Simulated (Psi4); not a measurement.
**GeSe (SMILES [Ge-]#[Se+]) at wB97M-V/def2-SVP (density fitting with cc-pvtz-jkfit, sweep point 4)**

Aim: the vertical ionisation energy of GeSe at wB97M-V/def2-SVP (density fitting with cc-pvtz-jkfit, sweep point 4), from 2 runs. Input form: a Python script.

The calculation is run with Psi4 1.11.

4 further runs of the same task are left out: 2 for a known fault of the program, 2 set aside as unsound or not needed.

### 1 The system as given

GeSe: 2 atoms, total charge 0, spin state singlet. As SMILES, `[Ge-]#[Se+]`. The bond length is the measured one.

Bond lengths: Ge1–Se2 2.135 Å.

### 2 The energy at wB97M-V/def2-SVP (density fitting with cc-pvtz-jkfit, sweep point 4)

The input, job.py:

```python
import psi4

psi4.set_memory('1600 MB')
psi4.set_num_threads(1)
psi4.set_output_file('output.dat', False)

molecule = psi4.geometry("""
0 1
Ge     0.000000     0.000000     0.000000
Se     0.000000     0.000000     2.134629
symmetry c1
""")

psi4.set_options({
    'basis': 'def2-SVP',
    'reference': 'rks',
    'puream': True,
    'scf_type': 'df',
    'dft_radial_points': 99,
    'dft_spherical_points': 590,
    'df_basis_scf': 'cc-pvtz-jkfit',
})

E, wfn = psi4.energy('WB97M-V', molecule=molecule, return_wfn=True)
print('E =', round(E, 9))
```

Run with:

```
$ python job.py
```

output.dat:

```text
[...]
  Running in c1 symmetry.
[...]
  Nuclear repulsion =  269.716566770600423
[...]
  Multiplicity = 1
[...]
  Nalpha       = 33
  Nbeta        = 33
[...]
    Number of basis functions: 64
[...]
   @DF-RKS iter   1: -4476.30157548673287   -4.85473e+00   4.32342e-02 ADIIS/DIIS
[...]
   @DF-RKS iter   9: -4477.79705648813797   -4.46425e-08   9.49424e-07 DIIS
[...]
    Orbital Energies [Eh]
    ---------------------
    Doubly Occupied:
       1A   -454.456312     2A   -399.333243     3A    -58.335613
       4A    -52.278934     5A    -52.278934     6A    -52.278749
       7A    -50.082787     8A    -44.501794     9A    -44.501794
      10A    -44.499459    11A     -7.990907    12A     -6.429391
      13A     -5.893291    14A     -5.892349    15A     -5.892349
      16A     -4.567944    17A     -4.567944    18A     -4.560652
      19A     -2.215166    20A     -2.214012    21A     -2.214012
      22A     -2.213081    23A     -2.213080    24A     -1.361607
      25A     -1.361606    26A     -1.357012    27A     -1.356348
      28A     -1.356348    29A     -0.799153    30A     -0.554480
      31A     -0.355706    32A     -0.350077    33A     -0.350077
[...]
  @DF-RKS Final Energy: -4477.79705648813797
   => Energetics <=
    Nuclear Repulsion Energy =            269.7165667706004228
    One-Electron Energy =               -6776.0620899584409926
    Two-Electron Energy =                2160.9308376731200951
    DFT Exchange-Correlation Energy =    -132.6588239135445519
    Empirical Dispersion Energy =           0.0000000000000000
    VV10 Nonlocal Energy =                  0.2764529401275647
    Total Energy =                      -4477.7970564881379687
[...]
 Multipole Moments:
 ------------------------------------------------------------------------------------
     Multipole            Electronic (a.u.)      Nuclear  (a.u.)        Total (a.u.)
 ------------------------------------------------------------------------------------
 L = 1.  Multiply by 2.5417464519 to convert [e a0] to [Debye]
 Dipole X            :          0.0000000            0.0000000            0.0000000
 Dipole Y            :         -0.0000000            0.0000000           -0.0000000
 Dipole Z            :          0.4257521           -1.1539755           -0.7282234
 Magnitude           :                                                    0.7282234
[...]
```

The script printed:

```text
E = -4477.797056488
```

It took 15 s on 1 thread of AMD EPYC 7R43 (Zen 3), shared host; peak memory 0.61 GiB.

### 3 The doublet cation at the same level

The input, gese.py:

```python
import psi4

psi4.set_memory('1600 MB')
psi4.set_num_threads(1)
psi4.core.set_output_file('psi4.out', False)

geom = psi4.geometry("""
1 2
Ge     0.000000     0.000000     0.000000
Se     0.000000     0.000000     2.134629
units angstrom
symmetry c1
""")

options = {'reference': 'uks', 'puream': True, 'scf_type': 'df', 'dft_radial_points': 99, 'dft_spherical_points': 590, 'df_basis_scf': 'cc-pvtz-jkfit', 'maxiter': 150}
psi4.set_options(options)

e_tot, wfn = psi4.energy('wb97m-v/def2-SVP', return_wfn=True)
print('E =', round(e_tot, 9))
```

Run with:

```
$ python gese.py
```

psi4.out:

```text
[...]
  Running in c1 symmetry.
[...]
  Nuclear repulsion =  269.716566770600423
[...]
  Multiplicity = 2
[...]
  Nalpha       = 33
  Nbeta        = 32
[...]
    Number of basis functions: 64
[...]
   @DF-UKS iter   1: -4476.06086901418257   -4.61403e+00   4.24957e-02 DIIS/ADIIS
[...]
   @DF-UKS iter  11: -4477.44123168089845   -6.91589e-08   4.52735e-07 DIIS
[...]
   @S^2 Observed:                7.529339603E-01
[...]
    Orbital Energies [Eh]
    ---------------------
    Alpha Occupied:
       1A   -454.747292     2A   -399.599725     3A    -58.626121
       4A    -52.573250     5A    -52.568480     6A    -52.568211
       7A    -50.348841     8A    -44.768476     9A    -44.767305
      10A    -44.765306    11A     -8.282767    12A     -6.696255
      13A     -6.194036    14A     -6.181563    15A     -6.178623
      16A     -4.836821    17A     -4.832905    18A     -4.826820
      19A     -2.513360    20A     -2.510852    21A     -2.508191
      22A     -2.499432    23A     -2.499007    24A     -1.629036
      25A     -1.628504    26A     -1.624638    27A     -1.622983
      28A     -1.621201    29A     -1.095408    30A     -0.817569
      31A     -0.649835    32A     -0.616843    33A     -0.607880
[...]
  @DF-UKS Final Energy: -4477.44123168089845
   => Energetics <=
    Nuclear Repulsion Energy =            269.7165667706004228
    One-Electron Energy =               -6757.7836379772761575
    Two-Electron Energy =                2142.9041425530904235
    DFT Exchange-Correlation Energy =    -132.5526895042164313
    Empirical Dispersion Energy =           0.0000000000000000
    VV10 Nonlocal Energy =                  0.2743864769029351
    Total Energy =                      -4477.4412316808993637
[...]
 Multipole Moments:
 ------------------------------------------------------------------------------------
     Multipole            Electronic (a.u.)      Nuclear  (a.u.)        Total (a.u.)
 ------------------------------------------------------------------------------------
 L = 1.  Multiply by 2.5417464519 to convert [e a0] to [Debye]
 Dipole X            :          0.0000003            0.0000000            0.0000003
 Dipole Y            :          0.0000003            0.0000000            0.0000003
 Dipole Z            :          0.4236070           -1.1539755           -0.7303685
 Magnitude           :                                                    0.7303685
[...]
```

On the terminal:

```text
E = -4477.441231681
```

Run time: 21 s. Hardware: 1 thread of AMD EPYC 7R43 (Zen 3), shared host; peak memory 0.61 GiB.

### 4 What came out

At wB97M-V/def2-SVP (density fitting with cc-pvtz-jkfit, sweep point 4):

| quantity | value |
| --- | --- |
| singlet GeSe: total energy | -4477.79706 Eh |
| singlet GeSe: dipole moment | 1.85 D |
| singlet GeSe: HOMO energy | -9.53 eV |
| singlet GeSe: LUMO energy | -0.44 eV |
| singlet GeSe: HOMO–LUMO gap | 9.09 eV |
| doublet cation: total energy | -4477.44123 Eh |
| doublet cation: HOMO energy (highest over α and β) | -16.36 eV |
| doublet cation: LUMO energy (lowest over α and β) | -9.89 eV |
| doublet cation: ⟨S²⟩ | 0.753 |
| vertical ionisation energy (to the doublet cation) | 9.682 eV |

**Reading.** Removing an electron at fixed nuclei costs 9.68 eV (934 kJ/mol). −ε(HOMO) before ionisation, 9.53 eV, is 0.16 eV below this ionisation energy.
